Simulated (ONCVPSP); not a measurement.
# Pseudopotential generation for W: ONCV, PBE

Task: generate the file, and judge it by its errors in other configurations, its logarithmic derivatives, its ghosts and its cutoff.

Program: ONCVPSP 4.0.1.1 (patched build). Reference atom: PBE, scalar-relativistic, spherical and spin-unpolarised. All values are calculated.

## (1) Settings

Typed settings, in words:

```json
{"element": "tungsten (W, Z = 74)", "type": "optimised norm-conserving Vanderbilt (ONCV)", "frozen core": "[Kr] 4d10", "valence charge": "28", "reference configuration": "4f14 5s2 5p6 5d4 6s2", "partial waves": "5s+6s: rc 1.60 bohr, ncon 4, nbas 8, qcut 5.9 1/bohr, 3 projectors, debl 0.9 Ha; 5p: rc 1.60 bohr, ncon 5, nbas 9, qcut 8.2 1/bohr, 2 projectors, debl 0.7 Ha; 5d: rc 2.70 bohr, ncon 5, nbas 10, qcut 5.1 1/bohr, 1 projector; 4f: rc 0.60 bohr, ncon 4, nbas 9, qcut 23.7 1/bohr, 2 projectors, debl 3.9 Ha", "local potential": "polynomial inside 0.50 bohr (lpopt 3, dvloc0 -1 Ha)", "core correction": "not asked for"}
```

An earlier all-electron run gives the scale for the radii.

All-electron outer shells of the reference configuration (PBE, scalar-relativistic, ld1.x):

```json
{"shell": "4d", "level (eV)": "-238.43", "outermost node (bohr)": "0.22", "outermost maximum (bohr)": "0.45"}
{"shell": "5s", "level (eV)": "-79.07", "outermost node (bohr)": "0.53", "outermost maximum (bohr)": "0.96"}
{"shell": "5p", "level (eV)": "-43.20", "outermost node (bohr)": "0.57", "outermost maximum (bohr)": "1.09"}
{"shell": "4f", "level (eV)": "-33.21", "outermost node (bohr)": "–", "outermost maximum (bohr)": "0.43"}
{"shell": "6s", "level (eV)": "-5.71", "outermost node (bohr)": "1.28", "outermost maximum (bohr)": "2.67"}
{"shell": "5d", "level (eV)": "-4.48", "outermost node (bohr)": "0.63", "outermost maximum (bohr)": "1.49"}
{"shell": "6p", "level (eV)": "-1.36", "outermost node (bohr)": "1.54", "outermost maximum (bohr)": "3.75"}
```

## (2) The generation run

Input file W.dat:

```
# ATOM AND REFERENCE CONFIGURATION
# atsym  z   nc   nv     iexc    psfile
  W 74.00    9    5        4      upf
#
#   n    l    f
    1    0    2.00
    2    0    2.00
    2    1    6.00
    3    0    2.00
    3    1    6.00
    3    2   10.00
    4    0    2.00
    4    1    6.00
    4    2   10.00
    4    3   14.00
    5    0    2.00
    5    1    6.00
    5    2    4.00
    6    0    2.00
#
# PSEUDOPOTENTIAL AND OPTIMIZATION
# lmax
    3
#
#   l,   rc,      ep,       ncon, nbas, qcut
    0    1.60    0.00    4    8    5.90
    1    1.60    0.00    5    9    8.20
    2    2.70    0.00    5   10    5.10
    3    0.60    0.00    4    9   23.70
#
# LOCAL POTENTIAL
# lloc, lpopt,  rc(5),   dvloc0
    4    3    0.50   -1.00
#
# VANDERBILT-KLEINMAN-BYLANDER PROJECTORs
# l, nproj, debl
    0    3    0.90
    1    2    0.70
    2    1    2.30
    3    2    3.90
#
# MODEL CORE CHARGE
# icmod, fcfact, rcfact
    0    0.00    0.00
#
# LOG DERIVATIVE ANALYSIS
# epsh1, epsh2, depsh
   -4.00    5.00    0.02
#
# OUTPUT GRID
# rlmax, drl
    6.00    0.01
#
# TEST CONFIGURATIONS
# ncnf
    4
# nvcnf
#   n    l    f
    5
    4    3   14.00
    5    0    2.00
    5    1    6.00
    5    2    4.00
    6    0    1.00
#
    5
    4    3   14.00
    5    0    2.00
    5    1    6.00
    5    2    4.00
    6    0    0.00
#
    5
    4    3   14.00
    5    0    2.00
    5    1    6.00
    5    2    3.00
    6    0    0.00
#
    6
    4    3   14.00
    5    0    2.00
    5    1    6.00
    5    2    4.00
    6    0    1.00
    6    1    1.00
#
```

The run is started by

```sh
$ oncvpsp.x < W.dat > W.out
```

Output in W.out (without the consistency checks and plot data):

```text
ONCVPSP  (Optimized Norm-Conservinng Vanderbilt PSeudopotential)
scalar-relativistic version 4.0.1.1, modified

#   n    l    f        energy (Ha)
    1    0    2.00    -2.5540165E+03
    2    0    2.00    -4.4081250E+02
    2    1    6.00    -3.8546869E+02
    3    0    2.00    -1.0152223E+02
    3    1    6.00    -8.5135760E+01
    3    2   10.00    -6.6302367E+01
    4    0    2.00    -2.0944040E+01
    4    1    6.00    -1.5570103E+01
    4    2   10.00    -8.7621447E+00
    4    3   14.00    -1.2203271E+00
    5    0    2.00    -2.9058909E+00
    5    1    6.00    -1.5876493E+00
    5    2    4.00    -1.6464925E-01
    6    0    2.00    -2.0995059E-01

Reference configufation results
  iterations    36
  all-electron total energy (Ha)   -1.61425134D+04

Begin loop to  construct optimized pseudo wave functions
and semi-local pseudopoentials for all angular momenta

   Wellstate for l =  0  n =  7
     eigenvalue =   0.6900
     asymptotic potential =   1.1900
     half-point radius =  4.6737

Calculating optimized projector #   1

 for l=   0

    Fraction of norm inside rc  0.923545
    Optimizing pswf for qcut=   5.91 a_B^-1,  ecut=  17.44 Ha
    Residual kinetic energy error=  6.18D-04 Ha

    Energy error per electron        Cutoff
         Ha          eV             Ha
         0.01000     0.27211       12.31
         0.00100     0.02721       16.71
         0.00010     0.00272       60.12
         0.00001     0.00027       74.87

Calculating optimized projector #   2

 for l=   0

    Fraction of norm inside rc  0.050095
    Optimizing pswf for qcut=   5.91 a_B^-1,  ecut=  17.44 Ha
    Residual kinetic energy error=  3.41D-04 Ha

    Energy error per electron        Cutoff
         Ha          eV             Ha
         0.01000     0.27211        9.43
         0.00100     0.02721       15.49
         0.00010     0.00272       27.27
         0.00001     0.00027       74.60

Calculating optimized projector #   3

 for l=   0

    Fraction of norm inside rc  0.053994
    Optimizing pswf for qcut=   5.91 a_B^-1,  ecut=  17.44 Ha
    Residual kinetic energy error=  5.74D-04 Ha

    Energy error per electron        Cutoff
         Ha          eV             Ha
         0.01000     0.27211       10.88
         0.00100     0.02721       16.42
         0.00010     0.00272       28.76
         0.00001     0.00027       58.77

WARNING wellstate: negative energy specified for n= 6 l=  1
WARNING scattering state with energy  0.25000000
WARNING will be used for the first projector

   Wellstate for l =  1  n =  6
     eigenvalue =   0.2500
     asymptotic potential =   0.7500
     half-point radius =  3.6179

Calculating optimized projector #   1

 for l=   1

    Fraction of norm inside rc  0.810739
    Optimizing pswf for qcut=   8.20 a_B^-1,  ecut=  33.66 Ha
    Residual kinetic energy error=  4.65D-05 Ha

    Energy error per electron        Cutoff
         Ha          eV             Ha
         0.01000     0.27211       20.01
         0.00100     0.02721       26.68
         0.00010     0.00272       31.67
         0.00001     0.00027       87.43

Calculating optimized projector #   2

 for l=   1

    Fraction of norm inside rc  0.077898
    Optimizing pswf for qcut=   8.20 a_B^-1,  ecut=  33.66 Ha
    Residual kinetic energy error=  1.96D-05 Ha

    Energy error per electron        Cutoff
         Ha          eV             Ha
         0.01000     0.27211       14.13
         0.00100     0.02721       24.50
         0.00010     0.00272       30.12
         0.00001     0.00027       37.05

Calculating optimized projector #   1

 for l=   2

    Fraction of norm inside rc  0.792808
    Optimizing pswf for qcut=   5.09 a_B^-1,  ecut=  12.97 Ha
    Residual kinetic energy error=  4.31D-05 Ha

    Energy error per electron        Cutoff
         Ha          eV             Ha
         0.01000     0.27211        8.44
         0.00100     0.02721       10.52
         0.00010     0.00272       12.25
         0.00001     0.00027       31.27

   Wellstate for l =  3  n =  5
     eigenvalue =   2.6797
     asymptotic potential =   3.1797
     half-point radius =  1.8060

Calculating optimized projector #   1

 for l=   3

    Fraction of norm inside rc  0.583879
    Optimizing pswf for qcut=  23.70 a_B^-1,  ecut= 280.75 Ha
    Residual kinetic energy error=  1.32D-03 Ha

    Energy error per electron        Cutoff
         Ha          eV             Ha
         0.01000     0.27211      248.35
         0.00100     0.02721      294.11
         0.00010     0.00272      924.17
         0.00001     0.00027     1210.10

Calculating optimized projector #   2

 for l=   3

    Fraction of norm inside rc  0.068731
    Optimizing pswf for qcut=  23.70 a_B^-1,  ecut= 280.75 Ha
    Residual kinetic energy error=  3.60D-04 Ha

    Energy error per electron        Cutoff
         Ha          eV             Ha
         0.01000     0.27211      228.06
         0.00100     0.02721      265.51
         0.00010     0.00272      362.17
         0.00001     0.00027      716.16

Construct Vanderbilt / Kleinmman-Bylander projectors

B matrix Hermiticity error, ll=   0
   1   2    3.6239E-04
   1   3   -4.8447E-04
   2   3    4.0128E-05

  Orthonormal projector coefficients  1.0521E+02  2.8574E+01  2.2578E+00

B matrix Hermiticity error, ll=   1
   1   2    2.6075E-04

  Orthonormal projector coefficients  2.6782E+01  1.7221E+00

B matrix Hermiticity error, ll=   3
   1   2    1.7229E-03

  Orthonormal projector coefficients -4.3930E+01 -1.3854E+01

Pseudoatom total energy -369.198849

Diagnostic tests using Vanderbilt-Kleinman-Bylander pseudopotentials
  1 or more projectors used as specified by nproj input data

   l    rcore       rmatch      e in        delta e   norm test  slope test

   0   1.6030992   1.6517728  -2.9058909   0.0000013   1.0002171   1.0002128
   0   1.6030992   1.6517728  -0.2099506   0.0000055   1.0000533   1.0000452
   0   1.6030992   1.6517728   0.6900494   0.0000409   1.0003751   1.0003751

   1   1.6030992   1.6517728  -1.5876493  -0.0000043   1.0001582   1.0001741
   1   1.6030992   1.6517728   0.2500000   0.0000166   1.0003769   1.0003769

   2   2.7138304   2.7962281  -0.1646492  -0.0000004   0.9999991   1.0000033

   3   0.6010236   0.6192720  -1.2203271   0.0005745   1.0006244   1.0002966
   3   0.6010236   0.6192720   2.6796729  -0.0002936   1.0013252   1.0013252

 Testing for bound ghosts
   n   l    E NL Schr. Eq   E Basis Diag.   E Cutoff

       0                      -26.340921    136.39  WARNING - GHOST(-)
   1   0       -2.905890       -2.905854    136.39
   2   0       -0.209945       -0.139370    136.39

       1                      -15.545542    154.04  WARNING - GHOST(-)
   2   1       -1.587654       -1.587619    154.04

       2                       -4.370420     60.24  WARNING - GHOST(-)
   3   2       -0.164650       -0.164366     60.24

   4   3       -1.219753       -1.180887   1364.82

 Testing for highly-localized positive-energy ghosts
       l    <radius>/rc     E Basis Diag.   E Cutoff

       0        0.574113       17.322101    136.39  WARNING - GHOST(+)

       0        0.489434      146.728809    136.39  WARNING - GHOST(+)

Test configuration 0

   n   l     f        eae           eps        diff
   1   0  2.0000-2554.01648257
   2   0  2.0000 -440.81249975
   2   1  6.0000 -385.46869021
   3   0  2.0000 -101.52222840
   3   1  6.0000  -85.13576036
   3   2 10.0000  -66.30236720
   4   0  2.0000  -20.94403960
   4   1  6.0000  -15.57010256
   4   2 10.0000   -8.76214472
   4   3 14.0000   -1.22032709   -1.21975258    5.75D-04
   5   0  2.0000   -2.90589091   -2.90588964    1.27D-06
   5   1  6.0000   -1.58764932   -1.58765362   -4.30D-06
   5   2  4.0000   -0.16464925   -0.16464962   -3.72D-07
   6   0  2.0000   -0.20995059   -0.20994513    5.45D-06

    Total energies and differences
      AE_ref= -1.61425134D+04  AE_tst= -1.61425134D+04  dif=  0.00D+00
      PS_ref= -3.69198849D+02  PS_tst= -3.69198849D+02  dif=  1.14D-13
      PSP excitation error= -1.14D-13

Test configuration 1

   n   l     f        eae           eps        diff
   1   0  2.0000-2554.29339267
   2   0  2.0000 -441.08744223
   2   1  6.0000 -385.74369191
   3   0  2.0000 -101.79738334
   3   1  6.0000  -85.41091876
   3   2 10.0000  -66.57739252
   4   0  2.0000  -21.21929772
   4   1  6.0000  -15.84531711
   4   2 10.0000   -9.03722917
   4   3 14.0000   -1.49534176   -1.49849904   -3.16D-03
   5   0  2.0000   -3.18114191   -3.18264630   -1.50D-03
   5   1  6.0000   -1.86379527   -1.86438823   -5.93D-04
   5   2  4.0000   -0.43098130   -0.43123028   -2.49D-04
   6   0  1.0000   -0.44766545   -0.44773213   -6.67D-05

    Total energies and differences
      AE_ref= -1.61425134D+04  AE_tst= -1.61421869D+04  dif=  3.26D-01
      PS_ref= -3.69198849D+02  PS_tst= -3.68872255D+02  dif=  3.27D-01
      PSP excitation error= -1.32D-04

Test configuration 2

   n   l     f        eae           eps        diff
   1   0  2.0000-2554.61257383
   2   0  2.0000 -441.40399517
   2   1  6.0000 -386.06033646
   3   0  2.0000 -102.11383988
   3   1  6.0000  -85.72738216
   3   2 10.0000  -66.89373317
   4   0  2.0000  -21.53583630
   4   1  6.0000  -16.16181158
   4   2 10.0000   -9.35356450
   4   3 14.0000   -1.81143461   -1.81971672   -8.28D-03
   5   0  2.0000   -3.49679521   -3.50056174   -3.77D-03
   5   1  6.0000   -2.17922323   -2.18090679   -1.68D-03
   5   2  4.0000   -0.73062511   -0.73138463   -7.60D-04

    Total energies and differences
      AE_ref= -1.61425134D+04  AE_tst= -1.61416107D+04  dif=  9.03D-01
      PS_ref= -3.69198849D+02  PS_tst= -3.68295605D+02  dif=  9.03D-01
      PSP excitation error= -5.58D-04

Test configuration 3

   n   l     f        eae           eps        diff
   1   0  2.0000-2555.09139038
   2   0  2.0000 -441.88462466
   2   1  6.0000 -386.54100199
   3   0  2.0000 -102.59157382
   3   1  6.0000  -86.20512918
   3   2 10.0000  -67.37199265
   4   0  2.0000  -22.01305344
   4   1  6.0000  -16.63916079
   4   2 10.0000   -9.83111873
   4   3 14.0000   -2.28795387   -2.29138392   -3.43D-03
   5   0  2.0000   -3.96754052   -3.96949347   -1.95D-03
   5   1  6.0000   -2.63955155   -2.64065958   -1.11D-03
   5   2  3.0000   -1.14320517   -1.14264358    5.62D-04

    Total energies and differences
      AE_ref= -1.61425134D+04  AE_tst= -1.61406779D+04  dif=  1.84D+00
      PS_ref= -3.69198849D+02  PS_tst= -3.67362397D+02  dif=  1.84D+00
      PSP excitation error= -9.87D-04

Test configuration 4

   n   l     f        eae           eps        diff
   1   0  2.0000-2554.07601569
   2   0  2.0000 -440.87106178
   2   1  6.0000 -385.52723831
   3   0  2.0000 -101.58104604
   3   1  6.0000  -85.19457360
   3   2 10.0000  -66.36110867
   4   0  2.0000  -21.00298274
   4   1  6.0000  -15.62901517
   4   2 10.0000   -8.82097713
   4   3 14.0000   -1.27912843   -1.28157535   -2.45D-03
   5   0  2.0000   -2.96494721   -2.96595949   -1.01D-03
   5   1  6.0000   -1.64686148   -1.64720806   -3.47D-04
   5   2  4.0000   -0.21676306   -0.21684741   -8.44D-05
   6   0  1.0000   -0.24833294   -0.24839156   -5.86D-05
   6   1  1.0000   -0.07776850   -0.07775751    1.10D-05

    Total energies and differences
      AE_ref= -1.61425134D+04  AE_tst= -1.61423482D+04  dif=  1.65D-01
      PS_ref= -3.69198849D+02  PS_tst= -3.69033577D+02  dif=  1.65D-01
      PSP excitation error= -7.59D-05
```

Wall time 8 s (1 thread of Neoverse-V1, shared host).

The projector energies used in the p channel were -1.588, 0.250 Ha; the program set a typed value aside.

All-electron and pseudo partial waves u(r) = r·R(r), from the program's wave files:

```csv
r (bohr),5d AE,5d PS,4f AE,4f PS
0.135,0.2005,0.0026,0.3446,0.1282
0.270,-0.1763,0.0197,1.0375,0.9367
0.405,-0.3229,0.0620,1.2995,1.4104
0.540,-0.1689,0.1340,1.2318,1.2356
0.675,0.0800,0.2329,1.0479,1.0472
0.810,0.3123,0.3500,0.8508,0.8503
0.945,0.4918,0.4718,0.6760,0.6756
1.080,0.6154,0.5838,0.5312,0.5309
1.215,0.6911,0.6736,0.4151,0.4149
1.350,0.7298,0.7341,0.3235,0.3234
1.485,0.7415,0.7637,0.2519,0.2518
1.620,0.7345,0.7652,0.1963,0.1962
1.755,0.7150,0.7444,0.1531,0.1530
1.890,0.6875,0.7092,0.1196,0.1196
2.025,0.6554,0.6675,0.0936,0.0936
2.160,0.6209,0.6258,0.0735,0.0734
2.295,0.5854,0.5867,0.0578,0.0577
2.430,0.5500,0.5501,0.0455,0.0455
2.565,0.5153,0.5153,0.0359,0.0359
2.700,0.4817,0.4817,0.0284,0.0284
2.835,0.4494,0.4494,0.0225,0.0225
2.970,0.4186,0.4186,0.0178,0.0178
3.105,0.3895,0.3895,0.0142,0.0142
3.240,0.3619,0.3619,0.0113,0.0113
3.375,0.3360,0.3360,0.0090,0.0090
3.510,0.3116,0.3116,0.0071,0.0071
```

## (3) The configuration tests of the same run

Energies count from the reference configuration 4f14 5s2 5p6 5d4 6s2; the error is all-electron less pseudo.

| valence configuration | charge | ΔE all-electron (eV) | error AE − PS (meV) |
| --- | --- | --- | --- |
| 4f14 5s2 5p6 5d4 6s1 | +1 | 8.883 | -3.6 |
| 4f14 5s2 5p6 5d4 6s0 | +2 | 24.563 | -15 |
| 4f14 5s2 5p6 5d3 6s0 | +3 | 49.946 | -27 |
| 4f14 5s2 5p6 5d4 6s1 6p1 | 0 | 4.495 | -2.1 |

## (4) Scattering by logarithmic derivatives

Taken from the files of the generation run. The phase is arctan(r·R′/R) of the radial function R, unwrapped, with energies in Ha. A pole is an energy at which the radial function vanishes at the test radius. The pseudo phase is shifted by a multiple of π to meet the all-electron one at the reference energy. Levels narrower than the energy grid can be missing from the poles. The last column is the largest difference on the grid between −0.5 and +0.5 Ha.

```tsv
channel	radius (bohr)	reference (Ha)	poles AE	poles PS	window around the reference with phases within 0.05 rad (Ha)	largest difference near zero (rad)
s	1.62	-0.21	-2.26	-2.26	the whole range	0.000
p	1.62	-1.59	-0.44	-0.44	the whole range	0.000
d	2.75	-0.16	0.09, 2.97	0.09, 3.26	below 0.8	0.006
f	0.61	-1.22	none	none	the whole range	0.000
```

Phases (rad) along the scan:

```
E (Ha)    d AE    d PS    f AE    f PS
 -3.98   1.421   1.421  -0.496  -0.496
 -3.50   1.409   1.410  -0.620  -0.620
 -3.02   1.395   1.395  -0.732  -0.732
 -2.54   1.375   1.375  -0.832  -0.832
 -2.06   1.346   1.347  -0.920  -0.920
 -1.58   1.302   1.302  -0.998  -0.998
 -1.10   1.215   1.216  -1.066  -1.066
 -0.62   0.916   0.919  -1.125  -1.125
 -0.14  -1.243  -1.243  -1.178  -1.178
  0.34  -1.750  -1.744  -1.224  -1.224
  0.82  -2.214  -2.157  -1.266  -1.266
  1.30  -3.912  -3.737  -1.303  -1.303
  1.78  -4.459  -4.409  -1.337  -1.337
  2.26  -4.606  -4.575  -1.367  -1.367
  2.74  -4.683  -4.654  -1.395  -1.395
  3.22  -4.742  -4.708  -1.420  -1.420
  3.70  -4.806  -4.755  -1.444  -1.444
  4.18  -4.911  -4.808  -1.466  -1.466
  4.66  -5.264  -4.889  -1.486  -1.486
```

## (5) Convergence and ghost test

From the same output: the cutoffs (Ha) at which the residual kinetic energy of the hardest occupied pseudo-wave falls to 1 and 0.1 mHa per electron are 294 Ha and 924 Ha.

The program's own ghost test: GHOST(-) flagged for s at -716.8 eV, p at -423.0 eV, d at -118.9 eV; GHOST(+) flagged for s at 471.4 eV, s at 3992.7 eV.

Cutoff (Ha) at which the first wave of each channel reaches a given error (Ha per electron):

```csv
error,s,p,d,f
1.0e-02,12.3,20.0,8.4,248.3
3.2e-03,14.4,23.8,9.6,265.2
1.0e-03,16.7,26.7,10.5,294.1
3.2e-04,26.5,29.3,11.4,654.6
1.0e-04,60.1,31.7,12.3,924.2
3.2e-05,68.0,41.1,14.8,996.9
1.0e-05,74.9,87.4,31.3,1210.1
```

## (6) Outcome

| quantity | value |
| --- | --- |
| cutoffs for 1 and 0.1 mHa per electron, occupied waves | 294 Ha and 924 Ha |
| bound ghosts | s at -716.77 eV, p at -423.02 eV, d at -118.93 eV |
| GHOST(+) flags | s at 471 eV (1 near or above the test basis's cutoff) |
| largest miss of a reference level | 16 meV (4f) |
| largest test error (AE − PS) | -27 meV, for 4f14 5s2 5p6 5d3 6s0 |
| largest phase difference near zero energy, channels read | 0.006 rad |
| projector energies reset by the program | p: -1.588, 0.250 Ha |

**Reading.** It has a bound ghost (s, p, d), a state that the atom doesn't have, and that rules the file out. Close by lies the frozen 4p level (-423.7 eV). By total energies transferability is fair: the largest error is 27 meV on 49.9 eV, for 4f14 5s2 5p6 5d3 6s0. That test lies far up in energy; among those under 40 eV, nearer to bonding, the largest error is 15 meV. By its cutoff, 294 Ha for the looser tolerance, it is very hard. The tighter tolerance needs 924 Ha, and converged work needs a cutoff nearer that. At the looser tolerance the 4f wave is the slowest; 5p needs 27 Ha. Near zero energy the phases of the channels with partial waves agree within 0.006 rad. The program also flags highly localised states, GHOST(+) (s). All of this concerns the isolated atom, not yet a solid.
